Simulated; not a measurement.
**TePdSe: gaps at several levels of theory**

Aim: the gap, band edges and levels at named points of TePdSe.

Program: an electronic-structure code. Level of theory: DFT PBE+D3(BJ), scalar-relativistic, plane waves, PAW. These are calculated values, not measurements.

That is the level of the relaxation; later steps name their own.

**1. Starting point**

It takes space group P1 (No. 1, triclinic). The conventional cell has a = 6.331 Å, b = 6.784 Å, c = 8.413 Å, α = 113.78°, β = 91.86°, γ = 90.00°. Around Se (site symmetry 1) lie 3 Pd at 2.58 Å. Around Te (site symmetry 1) lie 3 Pd at 2.58 Å. Only part of the 15 independent sites is listed.

Structure file:

```xyz
15
Lattice="-1.9585 3.3922 4.9744 5.8755 3.3922 0.0000 -5.8755 3.3922 -4.9744" Properties=species:S:1:pos:R:3 pbc="T T T"
Se    0.0000    2.2615    1.2436
Se   -1.9585    5.6537    1.2436
Se   -1.9585    5.6537   -3.7308
Te    1.9585    5.6537    1.2436
Te   -5.8755    5.6537    1.2436
Se   -3.9170    4.5229   -1.2436
Se    0.0000    4.5229    3.7308
Te    0.0000    4.5229   -1.2436
Te   -1.9585    7.9151   -1.2436
Te    3.9170    4.5229   -1.2436
Pd    0.0000    0.0000    0.0000
Pd   -1.9585    3.3922    0.0000
Pd   -3.9170    6.7844    0.0000
Pd    1.9585    3.3922    0.0000
Pd    0.0000    6.7844    0.0000
```

**2. Probe: one point at the start**

Input file input.yaml:

```yaml
crystal:
  lattice:
    - [-1.95848905, 3.39220255, 4.97441179]
    - [5.87546716, 3.39220255, 0.0]
    - [-5.87546716, 3.39220255, -4.97441179]
  atoms:
    - { symbol: Se, position: [0.35, 0.21666667, 0.1] }
    - { symbol: Se, position: [0.75, 0.41666667, 0.5] }
    - { symbol: Se, position: [0.15, 0.61666667, 0.9] }
    - { symbol: Te, position: [0.55, 0.81666667, 0.3] }
    - { symbol: Te, position: [0.95, 0.01666667, 0.7] }
    - { symbol: Se, position: [0.45, 0.18333333, 0.7] }
    - { symbol: Se, position: [0.85, 0.38333333, 0.1] }
    - { symbol: Te, position: [0.25, 0.58333333, 0.5] }
    - { symbol: Te, position: [0.65, 0.78333333, 0.9] }
    - { symbol: Te, position: [0.05, 0.98333333, 0.3] }
    - { symbol: Pd, position: [0.0, 0.0, 0.0] }
    - { symbol: Pd, position: [0.4, 0.2, 0.4] }
    - { symbol: Pd, position: [0.8, 0.4, 0.8] }
    - { symbol: Pd, position: [0.2, 0.6, 0.2] }
    - { symbol: Pd, position: [0.6, 0.8, 0.6] }
basis:
  ecutwfc: 420
kpoints:
  mp_grid: { grid: [4, 4, 4] }
hamiltonian:
  xc: pbe
  dispersion: d3bj
scf:
  occupations: { method: gaussian, width: 0.1 }
output:
  forces: true
  stress: true
  eigenvalues: true
```

Run with:

```console
dft run input.yaml --threads 4 --pin off --max-ram 10240MiB --backend cpu --events-out ev --progress --plain --runs-dir out
```

Output, shortened:

```text
Warning: RAYON_NUM_THREADS=4 ignored (pool sized by the plan → 4); use --threads N
[...]
Pseudopotentials: kind: paw
Pseudopotential: Se, paw, valence charge 16, recommended cutoff 420 eV (normal), Se.paw
Pseudopotential: Te, paw, valence charge 16, recommended cutoff 420 eV (normal), Te.paw
Pseudopotential: Pd, paw, valence charge 18, recommended cutoff 420 eV (normal), Pd.paw
Functional definition: PBE
[...]
Crystal: 15 atoms, lattice volume = 330.480 Å³
Basis set: ecut = 420 eV, 6445 PW (Γ), exchange–correlation on 90×96×120 points (8 copies of the dense FFT grid, shifted against one another)
Bands: 150, of which v1, the nominal top of the filled ones, is band 125 counted from 1 (124 counted from 0)
Symmetry: 1 space group operations
Space group: P1 (ITA 1), of the structure as read, at distance tolerance 6.9e-5 Å
k-points: 36 of 64 (time reversal used)
[...]
SCF iter   1: F=—  HF=-97120.417308 eV  |F-HF|=—  |Δ(HF+E_count)|=         —  Δρ=2.50e-3  dr2=2.60e-2  ethr=1.77e-3  ⟨swp⟩=5.3  Hψ=19090  notcnv=0  defer=291
[...]
SCF iter   7: F=-97120.421001 eV  HF=-97120.421001 eV  |F-HF|=1.95e-9  |Δ(HF+E_count)|=   1.09e-7  Δρ=2.20e-6  dr2=1.96e-8  ethr=4.00e-11  ⟨swp⟩=12.1  Hψ=26917  notcnv=0
[...]
SCF converged after 7 iterations
Free energy (F): -97120.421001 eV
[...]
E sigma→0 (E₀):  -97120.406170 eV
Entropy (-TS):   -0.029662 eV (-1.977 meV/atom)
Fermi energy:    12.745232 eV
[...]
--- Forces (eV/Å), atoms counted from 1 ---
  atom   1  Se    -0.07989394     0.04658331     0.40273954
  atom   2  Se    -0.08644463     0.06462448     0.38880916
  atom   3  Se     0.07065304    -0.12763422     0.38059639
  atom   4  Te    -0.07952132    -0.19655366     1.57314022
  atom   5  Te     0.04030128     0.19578869     1.54288008
  atom   6  Se     0.04961134     0.11681723    -0.36651338
  atom   7  Se     0.03720801    -0.11803803    -0.33132549
  atom   8  Te     0.00806824    -0.14259932    -1.59263291
[...]
--- Stress (GPa, compression-positive) ---
        3.709287      -0.096438       0.084194
       -0.096438       3.625019       0.018170
        0.084195       0.018171       2.404626
  P = ⅓ Tr σ = 3.2463 GPa (32.463 kbar)
--- Band table (eV; the first three rows and the last of 36) ---
[...]
```

Run time: 41 s. Hardware: 4 threads of Intel Xeon Platinum 8488C (Sapphire Rapids), shared host; peak memory 1.9 GiB.

Read-out: pressure 3.2 GPa, largest force 1.60 eV/Å, gap on this mesh none (metal). Stress or forces are large, so a loose relaxation on a coarse mesh comes first.

**3. Rough relaxation on the coarse mesh**

input.yaml, as its differences from that of step 2:

```diff
@@ -34 +34,6 @@
   eigenvalues: true
+relax:
+  adjacent_minimum: "off"
+  f_tol: 0.05
+  max_steps: 80
+  cell: { stress_tol: 0.5 }
```

Run with:

```console
dft run input.yaml --threads 4 --pin off --max-ram 10240MiB --backend cpu --events-out ev --progress --plain --runs-dir out
```

Output:

```text
Warning: RAYON_NUM_THREADS=4 ignored (pool sized by the plan → 4); use --threads N
Engine: dft, x86_64-unknown-linux-gnu
[... 5 set-up lines as earlier in the session ...]
  parameter kappa = 0.804
  parameter beta = 0.06672455060314922
  exchange = pbe_x(kappa = kappa, mu = beta*pi^2/3)
  correlation = pbe_c(beta = beta)
Crystal: 15 atoms, lattice volume = 330.480 Å³
Basis set: ecut = 420 eV, 6445 PW (Γ), exchange–correlation on 90×96×120 points (8 copies of the dense FFT grid, shifted against one another)
Bands: 150, of which v1, the nominal top of the filled ones, is band 125 counted from 1 (124 counted from 0)
[... 2 set-up lines as earlier in the session ...]
k-points: 36 of 64 (time reversal used)
Non-local potential: Se, projectors of the file, l = 0: 2, l = 1: 2, l = 2: 3, l = 3: 1
Non-local potential: Te, projectors of the file, l = 0: 2, l = 1: 2, l = 2: 2, l = 3: 2
Non-local potential: Pd, projectors of the file, l = 0: 2, l = 1: 2, l = 2: 2, l = 3: 1
PAW form: soft (Blöchl's): semilocal exchange-correlation on the pseudo side does not see the compensation charge
PAW one-centre angular grid: Se, 590 points (default); XC on 64 Gauss nodes
PAW one-centre angular grid: Te, 590 points (default); XC on 64 Gauss nodes
PAW one-centre angular grid: Pd, 590 points (default); XC on 64 Gauss nodes
Initial density: superposition of atomic densities (neutral atoms: chi_scale 0, normalization atom), corrected by the library's trained network
Initial wavefunctions: pseudopotential atomic-orbital guess
Functional: x = pbe(κ = 0.804, μ = 0.2195149727645171), c = pbe(β = 0.06672455060314922)
SCF iter   1: F=—  HF=-97120.417308 eV  |F-HF|=—  |Δ(HF+E_count)|=         —  Δρ=2.50e-3  dr2=2.60e-2  ethr=1.77e-3  ⟨swp⟩=5.3  Hψ=19090  notcnv=0  defer=291
preconditioner: auto → LDOS  [metal: Δε(μ)=0.050 eV  Ē_g=9.445 eV  σ=0.100 eV  W_gap=0.26  n_scr=98 (ndim 8)  ℏωp=21.4 eV  f_vac=0.023  D(μ)=5.80/eV (n_scr^D=26)  β→1.0]
SCF iter   2: F=—  HF=-97120.422504 eV  |F-HF|=—  |Δ(HF+E_count)|=   5.20e-3  Δρ=1.59e-3  dr2=9.14e-3  ethr=1.04e-5  ⟨swp⟩=2.0  Hψ=10555  notcnv=0  defer=313
SCF iter   3: F=—  HF=-97120.420944 eV  |F-HF|=—  |Δ(HF+E_count)|=   1.56e-3  Δρ=3.24e-4  dr2=3.65e-4  ethr=3.66e-6  ⟨swp⟩=2.1  Hψ=9099  notcnv=0  defer=313
SCF iter   4: F=—  HF=-97120.420963 eV  |F-HF|=—  |Δ(HF+E_count)|=   1.87e-5  Δρ=6.62e-5  dr2=2.19e-5  ethr=1.46e-7  ⟨swp⟩=2.0  Hψ=8860  notcnv=0  defer=313
SCF iter   5: F=—  HF=-97120.421000 eV  |F-HF|=—  |Δ(HF+E_count)|=   3.74e-5  Δρ=2.35e-5  dr2=2.56e-6  ethr=8.75e-9  ⟨swp⟩=2.0  Hψ=8103  notcnv=0  defer=313
SCF iter   6: F=—  HF=-97120.421001 eV  |F-HF|=—  |Δ(HF+E_count)|=   2.48e-7  Δρ=6.47e-6  dr2=1.38e-7  ethr=1.02e-9  ⟨swp⟩=2.0  Hψ=7746  notcnv=0  defer=313
SCF iter   7: F=-97120.421001 eV  HF=-97120.421001 eV  |F-HF|=1.95e-9  |Δ(HF+E_count)|=   1.09e-7  Δρ=2.20e-6  dr2=1.96e-8  ethr=4.00e-11  ⟨swp⟩=12.1  Hψ=26912  notcnv=0
SCF 1 converged in 7 iterations: F = -97120.421001 eV  dr2 = 1.96e-8
relax step   1: F+E_penalty+E_count = -97120.42100066 eV  Δ(F+E_penalty+E_count) = +0.000e0 eV  max|allowed force component| = 1.593e0 eV/Å  Δτ_max = 0.0000 Å  P = +3.246 GPa  Ω = 330.480 Å³  (7 SCF iters, dr2 threshold 1.00e-7 eV, accepted)
[... 14 lines left out ...]
relax step   2: F+E_penalty+E_count = -97121.11384264 eV  Δ(F+E_penalty+E_count) = -6.928e-1 eV  max|allowed force component| = 3.374e-1 eV/Å  Δτ_max = 0.1948 Å  P = -2.092 GPa  Ω = 331.481 Å³  energy of the carried Pulay correction = -2.215e-4 eV  (7 SCF iters, dr2 threshold 1.50e-6 eV, accepted)
[... 13 lines left out ...]
relax step   3: F+E_penalty+E_count = -97121.19938621 eV  Δ(F+E_penalty+E_count) = -8.554e-2 eV  max|allowed force component| = 1.980e-1 eV/Å  Δτ_max = 0.0652 Å  P = -0.109 GPa  Ω = 324.212 Å³  energy of the carried Pulay correction = +1.403e-3 eV  (8 SCF iters, dr2 threshold 1.50e-6 eV, accepted)
[... 10 lines left out ...]
relax step   4: F+E_penalty+E_count = -97121.21822859 eV  Δ(F+E_penalty+E_count) = -1.884e-2 eV  max|allowed force component| = 8.236e-2 eV/Å  Δτ_max = 0.0315 Å  P = -0.042 GPa  Ω = 325.823 Å³  energy of the carried Pulay correction = +1.039e-3 eV  (5 SCF iters, dr2 threshold 1.50e-6 eV, accepted)
[... 10 lines left out ...]
relax step   5: F+E_penalty+E_count = -97121.22276530 eV  Δ(F+E_penalty+E_count) = -4.537e-3 eV  max|allowed force component| = 2.898e-2 eV/Å  Δτ_max = 0.0275 Å  P = +0.161 GPa  Ω = 325.734 Å³  energy of the carried Pulay correction = +1.059e-3 eV  (5 SCF iters, dr2 threshold 4.24e-7 eV, accepted)
[... 8 lines left out ...]
relax step   6: F+E_penalty+E_count = -97121.22165358 eV  Δ(F+E_penalty+E_count) = +1.112e-3 eV  max|allowed force component| = 2.899e-2 eV/Å  Δτ_max = 0.0000 Å  P = +0.163 GPa  Ω = 325.734 Å³  stress off target by 2.03e-1 GPa  SCF on the basis re-selected at this cell (its energy is not comparable with the rows above)  (4 SCF iters)
basis re-selected at this cell: Δ(F+E_penalty+E_count) = +1.112e-3 eV, ΔP = +0.002 GPa vs the last step (what re-selecting the basis moved, of the pressure what is left beyond the Pulay correction that the steps carried, after the strain that the cell walked since its last selection, with what the two solves' SCF thresholds leave and, on support functions, any second-order correction that the steps lacked; it is no measure of the basis error at this ecutwfc). This SCF's stress stands 2.03e-1 GPa from its target on what of the cell is left free (relax.cell.stress_tol is 5.00e-1 GPa) and its largest allowed force component is 2.90e-2 eV/Å (relax.f_tol is 5.00e-2 eV/Å): within both
SCF converged after 4 iterations
Free energy (F): -97121.221654 eV
Harris-Foulkes:  -97121.221654 eV  (|F-HF|=5.06e-9)
Internal energy: -97121.184707 eV  (E = F + TS)
E sigma→0 (E₀):  -97121.203180 eV
Entropy (-TS):   -0.036946 eV (-2.463 meV/atom)
Fermi energy:    12.969869 eV
--- Per-component energies (eV) ---
  E_band       = -3978.034448
  E_kinetic    = 4066.141517
  E_local      = -28556.764103  (includes V_loc(G=0)·N_el)
  E_nonlocal   = -3441.242083
  E_hartree    = 14243.916906
  E_xc         = -1989.624712
  E_vxc        = -2075.329177  (∫ρ·V_xc dr)
  E_paw        = -51622.768962  (= ΣΔE_a)
  E_vpaw       = -2458.660099  (= ΣTr[D̂ρ^β])
  E_aug_tail   = -0.002941  (compensation charges beyond the density's cutoff)
  E_ewald      = -29813.263611
  E_disp       = -7.576720  (pairwise vdW)
  E_smearing   = -0.036946  (= −TS)
  E_closure    = -0.000000  (closes the sum)
  Σ components = -97121.221654   (vs F -97121.221654, Δ=0.00e0)
--- Forces (eV/Å), atoms counted from 1 ---
  atom   1  Se    -0.01875910    -0.00626554     0.01526890
  atom   2  Se     0.00919120     0.01496429     0.02287924
  atom   3  Se     0.00569816     0.00962810     0.01427770
  atom   4  Te    -0.00364252    -0.02330975    -0.00859220
  atom   5  Te     0.00116166    -0.01149282     0.01455609
  atom   6  Se    -0.00935426    -0.00453525    -0.02898486
  atom   7  Se    -0.00520142    -0.01885404    -0.02766620
  atom   8  Te     0.00614764     0.01052148    -0.01144794
  atom   9  Te     0.02080789     0.01763487    -0.01415958
  atom  10  Te    -0.00331866     0.01734816     0.01040115
  atom  11  Pd    -0.00838339    -0.00934389    -0.00877880
  atom  12  Pd    -0.00290595     0.01040783     0.01282290
  atom  13  Pd     0.00926595     0.00876090     0.00359041
  atom  14  Pd     0.00233691    -0.01787470     0.00232156
  atom  15  Pd    -0.00303729     0.00240793     0.00352253
  max |Σ_I F_I| component: 1.09e-5 eV/Å
--- Stress (GPa, compression-positive) ---
        0.142752      -0.001254       0.006805
       -0.001254       0.158973       0.026554
        0.006804       0.026554       0.185811
  P = ⅓ Tr σ = 0.1625 GPa (1.625 kbar)
--- Band table (eV; the first three rows and the last of 36) ---
  k-point 0: bands = ["-72.2075", "-72.2015", "-72.1839", "-72.1787", "-72.1584", "-37.9721", "-37.9698", "-37.9599", "-37.9546", "-37.9535", "-37.9460", "-37.9332", "-37.9322", "-37.9275", "-37.9059", "-37.8989", "-37.8771", "-37.8631", "-37.8549", "-37.8343", "-35.2806", "-35.2765", "-35.2670", "-35.2624", "-35.2620", "-35.2521", "-35.2515", "-35.2446", "-35.2323", "-35.2309", "-35.2298", "-35.2243", "-35.2220", "-35.2210", "-35.2161", "-35.2126", "-35.2084", "-35.2000", "-35.1959", "-35.1955", "-35.1945", "-35.1895", "-35.1877", "-35.1683", "-35.1670", "-24.4907", "-24.4881", "-24.4772", "-24.4616", "-24.4577", "-24.4554", "-24.4504", "-24.4478", "-24.4473", "-24.4463", "-24.4415", "-24.4380", "-24.4336", "-24.4299", "-24.4196", "-24.4104", "-24.4086", "-24.4071", "-24.4056", "-24.4012", "-24.4004", "-24.3964", "-24.3963", "-24.3662", "-24.3646", "-1.5346", "-0.4782", "-0.2684", "-0.1538", "0.0630", "0.6373", "1.1418", "1.3892", "1.5650", "2.4430", "6.6833", "6.9725", "7.0318", "7.1601", "7.2565", "7.3368", "7.4910", "7.6414", "7.7108", "7.7699", "7.7921", "8.2241", "8.2642", "8.4590", "8.6074", "8.8267", "8.9205", "8.9527", "9.0116", "9.3282", "9.3645", "9.4649", "9.5591", "9.6104", "9.6323", "9.8769", "9.8894", "10.0798", "10.1834", "10.2807", "10.3397", "10.4242", "10.4835", "10.6952", "10.7204", "10.7546", "11.0805", "11.2080", "11.2576", "11.4446", "11.7197", "11.9028", "12.7133", "12.8241", "13.0800", "13.1290", "13.5518", "13.5672", "13.6897", "13.7879", "14.1607", "14.3006", "14.5854", "15.1139", "15.1231", "16.4952", "18.1283", "18.3322", "18.4418", "18.7262", "18.8894", "19.1113", "19.1949", "19.3032", "19.3861", "20.0561", "20.2119", "20.4070", "20.5118", "20.7520"]
[... 3 lines left out ...]
--- Relaxed structure (5 steps of the walk, 5 accepted, 1 SCFs on fresh bases) ---
  F+E_penalty+E_count = -97121.22165358 eV   max|allowed force component| = 2.899e-2 eV/Å   (the final SCF, on the basis selected at the relaxed cell)
  cell:  # Å, volume = 325.7343 Å³
    - [-1.9302623975857727, 3.363438443206589, 4.909510601433359]
    - [5.85959812981559, 3.364020494855243, 0.026694816586434234]
    - [-5.906115581696228, 3.405445129281075, -4.983562483496644]
  atoms:
    - { symbol: Se, position: [0.36345738486746915, 0.2089245495033716, 0.10395862202078204] }
    - { symbol: Se, position: [0.7592258910714944, 0.42247279330778825, 0.505927633550809] }
    - { symbol: Se, position: [0.15413633477194927, 0.6173949157708226, 0.8942019096048324] }
    - { symbol: Te, position: [0.5666047975551027, 0.790556941004702, 0.2809385648982129] }
    - { symbol: Te, position: [0.9781009834813954, 0.015436198581763441, 0.6898523310271818] }
    - { symbol: Se, position: [0.44933040400483637, 0.18618761544941198, 0.6983380466542759] }
    - { symbol: Se, position: [0.8373343209028705, 0.3809834266825064, 0.09245866325679047] }
    - { symbol: Te, position: [0.22493087313803056, 0.5857482747506022, 0.5079630209716948] }
    - { symbol: Te, position: [0.6258046260492843, 0.8048096945149575, 0.9167037313095905] }
    - { symbol: Te, position: [0.03492878834606766, 0.9894870336233058, 0.3138091702008925] }
    - { symbol: Pd, position: [0.006186242234414399, 0.004955281653201963, 0.003796813184715233] }
    - { symbol: Pd, position: [0.4109729990841268, 0.19759155877701723, 0.40287669785297847] }
    - { symbol: Pd, position: [0.7981666489169421, 0.4067717217849311, 0.800284263825793] }
    - { symbol: Pd, position: [0.19076157085931725, 0.5854764386207497, 0.1884175620607552] }
    - { symbol: Pd, position: [0.6000581347166984, 0.8032035559748668, 0.6004729695806968] }
```

Wall time 5 min (4 threads of Intel Xeon Platinum 8488C (Sapphire Rapids), shared host); peak memory 2 GiB.

The steps of the relaxation:

| step | E - E(step 1) (eV/cell) | largest force component (eV/Å) | pressure (GPa) | volume (Å³) |
| --- | --- | --- | --- | --- |
| 1 | 0.0000 | 1.5926 | 3.25 | 330.48 |
| 2 | -0.6928 | 0.3374 | -2.09 | 331.48 |
| 3 | -0.7784 | 0.1980 | -0.11 | 324.21 |
| 4 | -0.7972 | 0.0824 | -0.04 | 325.82 |
| 5 | -0.8018 | 0.0290 | 0.16 | 325.73 |
| 6 | -0.8007 | 0.0290 | 0.16 | 325.73 |

Step 1 is the start. Step 6 repeats the geometry before it on a plane-wave basis chosen anew for that cell, so its energy need not be comparable with the rows above.

|  | before | after | change |
| --- | --- | --- | --- |
| a (Å) | 6.331 | 6.256 | -1.2 % |
| b (Å) | 6.784 | 6.757 | -0.4 % |
| c (Å) | 8.413 | 8.445 | +0.4 % |
| α (°) | 113.78 | 114.08 | +0.3 % |
| β (°) | 91.86 | 91.75 | -0.1 % |
| γ (°) | 90.00 | 89.82 | -0.2 % |
| volume (Å³/atom) | 22.03 | 21.72 | -1.4 % |
| shortest distance (Å) | 2.581 | 2.532 | -1.9 % |
| space group (0.01 Å) | P1 | P1 | same |

(Part 1 of 2 ends here.)
